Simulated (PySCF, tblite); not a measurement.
# C5H9BrSi: geometry, infrared bands and NMR shifts

What infrared bands and NMR shifts should C5H9BrSi (`C=C[SiH2]C/C=C/Br`) show?

Programs: tblite 0.8.0 and PySCF 2.14.0, with density-fitted response routines of our own. Each step states its level of theory. These are calculated values for one molecule in the gas phase, unless marked as measured. Atoms are numbered from 0 throughout.

### Step 1. The molecule as given

16 atoms, charge 0, multiplicity 1; geometry from: force field or distance geometry start.

Bonds of the start (Å): C0–C1 1.33, C1–Si2 1.83, Si2–C3 1.88, C3–C4 1.52, C4–C5 1.33, C5–Br6 1.86, C0–H7 1.08, C0–H8 1.09, C1–H9 1.10, Si2–H10 1.50, Si2–H11 1.49, C3–H12 1.08, C3–H13 1.10, C4–H14 1.09, C5–H15 1.07.

### Step 2. Geometry optimisation with GFN2-xTB

The job: settings as JSON, then the geometry in Å.

```
{"job": {"kind": "relax", "xc": "GFN2-xTB", "basis": "xTB"}, "charge": 0, "multiplicity": 1}
C     -2.396600    -1.571400     0.265900
C     -1.520700    -0.647200     0.659300
Si    -1.079700     0.904500    -0.206500
C      0.654100     0.859000    -0.924000
C      1.750900     0.713500     0.114700
C      2.558100    -0.347200     0.184500
Br     3.923600    -0.515400     1.432300
H     -2.971800    -1.460100    -0.647000
H     -2.582200    -2.462300     0.863600
H     -0.975500    -0.799200     1.600800
H     -2.060300     1.128800    -1.316100
H     -1.208900     2.041500     0.740300
H      0.824500     1.776800    -1.469100
H      0.709300     0.031400    -1.645300
H      1.886100     1.554400     0.800900
H      2.481300    -1.198200    -0.465600
```

Run with:

```
OMP_NUM_THREADS=1 python probes_run.py task.json out
```

The driver reads the jobs from task.json and runs them one after another.

Log:

```text
step      E/eV     max force
  0    -572.11471    1.795
  1    -572.20167    0.602
  2    -572.21704    0.478
  3    -572.22449    0.236
  4    -572.23107    0.226
  5    -572.23550    0.263
  6    -572.23747    0.140
  7    -572.23892    0.115
  8    -572.24026    0.120
  9    -572.24155    0.112
 10    -572.24245    0.095
 11    -572.24341    0.087
 12    -572.24419    0.082
 13    -572.24475    0.056
 14    -572.24517    0.056
 15    -572.24563    0.061
 16    -572.24615    0.070
 17    -572.24664    0.057
 18    -572.24706    0.052
 19    -572.24747    0.052
 20    -572.24795    0.071
 21    -572.24853    0.078
 22    -572.24916    0.063
 23    -572.24974    0.063
 24    -572.25024    0.050
 25    -572.25067    0.048
 26    -572.25107    0.051
 27    -572.25151    0.061
 28    -572.25202    0.057
 29    -572.25253    0.055
 30    -572.25293    0.056
 31    -572.25320    0.040
 32    -572.25342    0.044
 33    -572.25365    0.042
 34    -572.25391    0.045
 35    -572.25417    0.044
 36    -572.25442    0.043
 37    -572.25470    0.042
 38    -572.25505    0.057
 39    -572.25544    0.053
 40    -572.25579    0.040
 41    -572.25611    0.042
 42    -572.25650    0.050
 43    -572.25706    0.076
 44    -572.25775    0.075
 45    -572.25830    0.047
 46    -572.25869    0.046
 47    -572.25907    0.049
 48    -572.25945    0.067
 49    -572.25979    0.054
 50    -572.26006    0.035
 51    -572.26027    0.033
 52    -572.26046    0.045
 53    -572.26071    0.058
 54    -572.26099    0.051
 55    -572.26123    0.029
 56    -572.26138    0.031
 57    -572.26150    0.036
 58    -572.26162    0.044
 59    -572.26181    0.036
 60    -572.26213    0.032
 61    -572.26233    0.039
 62    -572.26250    0.037
 63    -572.26268    0.031
 64    -572.26288    0.032
 65    -572.26304    0.028
 66    -572.26316    0.026
 67    -572.26326    0.026
 68    -572.26335    0.026
 69    -572.26344    0.022
 70    -572.26353    0.022
 71    -572.26359    0.018
 72    -572.26363    0.020
 73    -572.26367    0.019
 74    -572.26370    0.016
 75    -572.26375    0.016
 76    -572.26378    0.015
 77    -572.26382    0.019
 78    -572.26385    0.018
 79    -572.26389    0.016
 80    -572.26393    0.018
 81    -572.26396    0.012
 82    -572.26398    0.010
 83    -572.26399    0.012
 84    -572.26401    0.011
 85    -572.26403    0.012
 86    -572.26405    0.010
 87    -572.26406    0.011
 88    -572.26407    0.011
 89    -572.26409    0.014
 90    -572.26412    0.015
 91    -572.26414    0.009
```

Relaxation path: (not every step is listed)

| step | energy from step 0 (eV) | largest force (eV/Å) |
| --- | --- | --- |
| 0 | 0.0000 | 1.7947 |
| 1 | -0.0870 | 0.6016 |
| 2 | -0.1023 | 0.4784 |
| 3 | -0.1098 | 0.2358 |
| 4 | -0.1164 | 0.2264 |
| 5 | -0.1208 | 0.2626 |
| 6 | -0.1228 | 0.1402 |
| 7 | -0.1242 | 0.1152 |
| 8 | -0.1256 | 0.1197 |
| 15 | -0.1309 | 0.0607 |
| 22 | -0.1345 | 0.0630 |
| 29 | -0.1378 | 0.0549 |
| 36 | -0.1397 | 0.0427 |
| 43 | -0.1424 | 0.0763 |
| 50 | -0.1454 | 0.0349 |
| 57 | -0.1468 | 0.0359 |
| 64 | -0.1482 | 0.0318 |
| 71 | -0.1489 | 0.0181 |
| 78 | -0.1491 | 0.0178 |
| 85 | -0.1493 | 0.0121 |
| 86 | -0.1493 | 0.0101 |
| 87 | -0.1494 | 0.0111 |
| 88 | -0.1494 | 0.0112 |
| 89 | -0.1494 | 0.0137 |
| 90 | -0.1494 | 0.0146 |
| 91 | -0.1494 | 0.0086 |

Close pairs (by a distance rule), those that changed most:

| bond | before (Å) | after (Å) | change (Å) |
| --- | --- | --- | --- |
| C1–Si2 | 1.831 | 1.881 | +0.050 |
| Si2–C3 | 1.877 | 1.924 | +0.047 |
| C5–Br6 | 1.857 | 1.898 | +0.041 |
| C3–C4 | 1.518 | 1.481 | -0.037 |
| Si2–H10 | 1.498 | 1.465 | -0.033 |
| Si2–H11 | 1.485 | 1.468 | -0.018 |
| C1–H9 | 1.099 | 1.085 | -0.014 |
| C4–C5 | 1.335 | 1.322 | -0.013 |

The next job starts from the end point, and lists it.

### Step 3. Vibrational analysis with GFN2-xTB

The job: settings as JSON, then the geometry in Å.

```
{"job": {"kind": "ir", "xc": "GFN2-xTB", "basis": "xTB"}, "charge": 0, "multiplicity": 1}
C     -2.298965    -1.576404     0.337269
C     -1.337465    -0.710059     0.618363
Si    -1.085329     0.945174    -0.238784
C      0.678447     0.936928    -1.008397
C      1.704146     0.753534     0.043570
C      2.336376    -0.387763     0.257002
Br     3.592889    -0.617522     1.661299
H     -3.033152    -1.379106    -0.427169
H     -2.401672    -2.520196     0.851434
H     -0.632225    -0.968329     1.401130
H     -2.050861     1.139686    -1.323125
H     -1.164269     2.040344     0.734884
H      0.846083     1.885366    -1.517668
H      0.747924     0.139996    -1.749056
H      1.897344     1.606660     0.679603
H      2.193132    -1.279364    -0.331767
```

Log:

```text
mode    cm-1     km/mol
  1      26.7      0.26
  2      44.6      0.46
  3      59.7      0.07
  4     123.6      1.72
  5     150.5      0.66
  6     226.6      1.33
  7     271.0      0.80
  8     298.7      1.81
  9     347.5      1.25
 10     462.5     20.37
 11     512.1     75.13
 12     578.4      4.65
 13     653.5     16.62
 14     675.9     72.63
 15     691.0     90.19
 16     702.7      3.99
 17     762.9    234.23
 18     769.9    153.66
 19     823.3    149.33
 20     923.3     16.31
 21     986.0     15.52
 22    1008.4     10.42
 23    1027.6     14.69
 24    1061.3     25.32
 25    1132.9     54.54
 26    1183.5     23.22
 27    1226.5     70.37
 28    1273.7      3.43
 29    1284.2      0.76
 30    1420.1      2.37
 31    1462.1      3.74
 32    1665.3      6.49
 33    1667.5     12.52
 34    2228.7    313.66
 35    2249.8    316.28
 36    2987.0     34.11
 37    2991.7     16.03
 38    3019.2     37.06
 39    3070.2     16.36
 40    3075.8     33.25
 41    3088.7     29.08
 42    3102.2     40.35
```

The strongest bands and the atoms that carry them (share of the mass-weighted mode):

| cm⁻¹ | km/mol | atoms |
| --- | --- | --- |
| 512 | 75.1 | H11 21 %, H10 19 %, Si2 16 %, C1 13 % |
| 676 | 72.6 | C5 31 %, H11 13 %, H10 12 %, H12 11 % |
| 691 | 90.2 | C5 22 %, H11 19 %, H10 18 %, C1 12 % |
| 763 | 234.2 | Si2 26 %, C3 19 %, H10 17 %, H11 10 % |
| 770 | 153.7 | H11 39 %, H10 30 % |
| 823 | 149.3 | C3 23 %, H12 21 %, H13 21 % |
| 2229 | 313.7 | H11 95 % |
| 2250 | 316.3 | H10 95 % |

### Step 4. NMR shieldings: PBE0/pcSseg-1

Same as in step 3 but for these lines:

```diff
@@ -1,2 +1,2 @@
-{"job": {"kind": "ir", "xc": "GFN2-xTB", "basis": "xTB"}, "charge": 0, "multiplicity": 1}
+{"job": {"kind": "nmr", "xc": "PBE0", "basis": "pcSseg-1"}, "charge": 0, "multiplicity": 1}
 C     -2.298965    -1.576404     0.337269
```

Method: GIAO PBE0/pcSseg-1 NMR shielding, non-relativistic, gas phase.

Log:

```text
coarse grid: 61896 points
cycle   1  E = -3058.5293584399  dE = -6.006e-01  |g| = 7.785e-01  |ddm| = 3.686e+00
cycle   2  E = -3058.5200519605  dE =  9.306e-03  |g| = 5.598e-01  |ddm| = 6.981e-01
cycle   3  E = -3058.5665560484  dE = -4.650e-02  |g| = 2.075e-01  |ddm| = 5.790e-01
cycle   4  E = -3058.5767955064  dE = -1.024e-02  |g| = 6.783e-02  |ddm| = 2.295e-01
cycle   5  E = -3058.5778939542  dE = -1.098e-03  |g| = 1.233e-02  |ddm| = 6.135e-02
cycle   6  E = -3058.5779335372  dE = -3.958e-05  |g| = 3.473e-03  |ddm| = 1.596e-02
cycle   7  E = -3058.5779368214  dE = -3.284e-06  |g| = 1.015e-03  |ddm| = 4.497e-03
final grid: 129392 points
cycle   8  E = -3058.5779678966  dE =  1.100e-07  |g| = 1.299e-03  |ddm| = 3.142e-03
cycle   9  E = -3058.5779674650  dE =  4.316e-07  |g| = 1.825e-03  |ddm| = 2.823e-03
cycle  10  E = -3058.5779683124  dE = -8.474e-07  |g| = 2.133e-04  |ddm| = 1.741e-03
cycle  11  E = -3058.5779683242  dE = -1.179e-08  |g| = 2.068e-05  |ddm| = 1.849e-04
cycle  12  E = -3058.5779683243  dE = -1.187e-10  |g| = 8.286e-06  |ddm| = 3.290e-05
converged SCF energy = -3058.5779683243

GIAO shielding tensors (ppm)
atom      isotropic    diamagn.    paramagn.     s11        s22        s33       span
  0 C       42.782     252.547    -209.765    -82.560     47.542    163.363    245.923
  1 C       47.138     262.105    -214.967    -75.442     33.671    183.184    258.627
  2 Si     394.524     881.319    -486.795    358.142    399.121    426.307     68.165
  3 C      163.656     252.652     -88.996    146.557    163.387    181.024     34.468
  4 C       42.956     256.950    -213.994    -70.127     56.777    142.217    212.343
  5 C       62.302     251.980    -189.679    -30.848     96.349    121.403    152.251
  6 Br    2111.515    3121.312   -1009.796   1599.451   1825.631   2909.465   1310.014
  7 H       25.451      30.476      -5.025     21.672     24.802     29.879      8.208
  8 H       25.250      29.325      -4.075     21.784     24.591     29.375      7.591
  9 H       25.094      33.715      -8.621     22.185     23.944     29.152      6.967
 10 H       27.399      30.163      -2.764     24.262     25.476     32.458      8.196
 11 H       27.284      29.656      -2.372     24.422     25.584     31.846      7.424
 12 H       29.839      30.065      -0.226     25.201     28.110     36.206     11.005
 13 H       29.836      32.585      -2.749     26.194     29.403     33.912      7.718
 14 H       25.347      31.356      -6.010     21.876     23.771     30.393      8.517
 15 H       25.746      31.061      -5.316     21.128     25.828     30.281      9.153
```

It took 39 s on 1 thread of Arm Neoverse V1, shared host; peak memory 0.82 GiB.

Shifts follow as δ = σ(reference) − σ, with reference shieldings (ppm) from runs at the same level and on the same kind of geometry: ¹H TMS 31.72, ¹³C TMS 186.9, ²⁹Si TMS 349.2, ⁷⁹Br HBr 2622. The references are single molecules in the gas phase. Atoms listed in one row are averaged.

| atoms | environment | σ (ppm) | δ (ppm) | δ scaled to CDCl3 |
| --- | --- | --- | --- | --- |
| C0 | terminal =CH2 carbon | 42.8 | 144.1 | 138.8 |
| C4 | alkene CH | 43.0 | 144.0 | 138.6 |
| C1 | alkene CH | 47.1 | 139.8 | 134.5 |
| C5 | alkene CH | 62.3 | 124.6 | 104.9 |
| C3 | allylic sp3 CH2 bonded to Si | 163.7 | 23.3 | 20.8 |
| H9 | hydrogen on an alkene CH | 25.09 | 6.62 | 6.35 |
| H8 | hydrogen on a terminal =CH2 carbon | 25.25 | 6.47 | 6.20 |
| H14 | hydrogen on an alkene CH | 25.35 | 6.37 | 6.11 |
| H7 | hydrogen on a terminal =CH2 carbon | 25.45 | 6.27 | 6.01 |
| H15 | hydrogen on an alkene CH | 25.75 | 5.97 | 5.73 |
| H10, H11 | hydrogen on a silicon bonded to 2 C | 27.34 | 4.38 | – |
| H12, H13 | hydrogen on an allylic sp3 CH2 bonded to Si | 29.84 | 1.88 | 1.88 |
| Si2 | silicon bonded to 2 C, 2 H | 394.5 | -45.4 | – |
| Br6 | bromine bonded to C | 2112 | 511 | – |

The scaled column applies a straight-line fit of computed shieldings to shifts measured in CDCl3, with any fitted terms for Cl, Br or S neighbours (root-mean-square error 0.16 ppm for H, 1.9 ppm for C).

Charges from the same density, by scheme (e):

| atoms | Mulliken | IAO | Hirshfeld | ESP fit |
| --- | --- | --- | --- | --- |
| C0 | -0.15 | -0.27 | -0.08 | -0.33 |
| C1 | -0.49 | -0.42 | -0.14 | -0.29 |
| Si2 | 0.69 | 0.77 | 0.35 | 0.48 |
| C3 | -0.47 | -0.53 | -0.15 | -0.37 |
| C4 | -0.12 | -0.13 | -0.05 | 0.12 |
| C5 | -0.13 | -0.24 | -0.06 | -0.49 |
| Br6 | -0.12 | -0.01 | -0.04 | -0.04 |

Mayer bond orders: C0–C1 2.00, C1–Si2 0.90, Si2–C3 0.87, C3–C4 1.05, C4–C5 1.81, C5–Br6 1.04.

### Step 5. Summary of results

| quantity | value |
| --- | --- |
| strongest single infrared mode (GFN2-xTB) | 2250 cm⁻¹, 316 km/mol |
| zero-point energy (GFN2-xTB) | 73.4 kcal/mol |
| ¹³C shifts against TMS (PBE0/pcSseg-1) | 144.1, 144.0, 139.8, 124.6, 23.3 ppm |
| ¹H shifts against TMS (PBE0/pcSseg-1, means over atoms taken as alike) | 6.62, 6.47, 6.37, 6.27, 5.97, 4.38, 1.88 ppm |
| ²⁹Si shifts against TMS (PBE0/pcSseg-1) | -45.4 ppm |
| ⁷⁹Br shifts against HBr (PBE0/pcSseg-1) | 511 ppm |

What this shows: Relaxing lowered the energy by 0.149 eV in 91 steps; the close pair that moved most is C1–Si2, from 1.831 to 1.881 Å. No mode is imaginary among the 42: a minimum at this level. The strongest single mode, at 2250 cm⁻¹, moves mainly H10. GFN2-xTB is a fitted tight-binding method: band positions and strengths are rough. Its intensities can rank the bands wrongly. C5 stands next to heavy halogen, whose spin-orbit shielding this run leaves out, so the computed shift lies too far downfield, most of all for carbon beside Br or I. C0 (terminal =CH2 carbon) lies farthest downfield among carbon, at 144.1 ppm; as expected for a trigonal carbon in a double bond. At PBE0/pcSseg-1: The largest span, 1310 ppm, is at Br6, where the paramagnetic term is -1010 ppm. Spin-orbit coupling is left out, which matters for shieldings and couplings at and beside the heavy atoms.
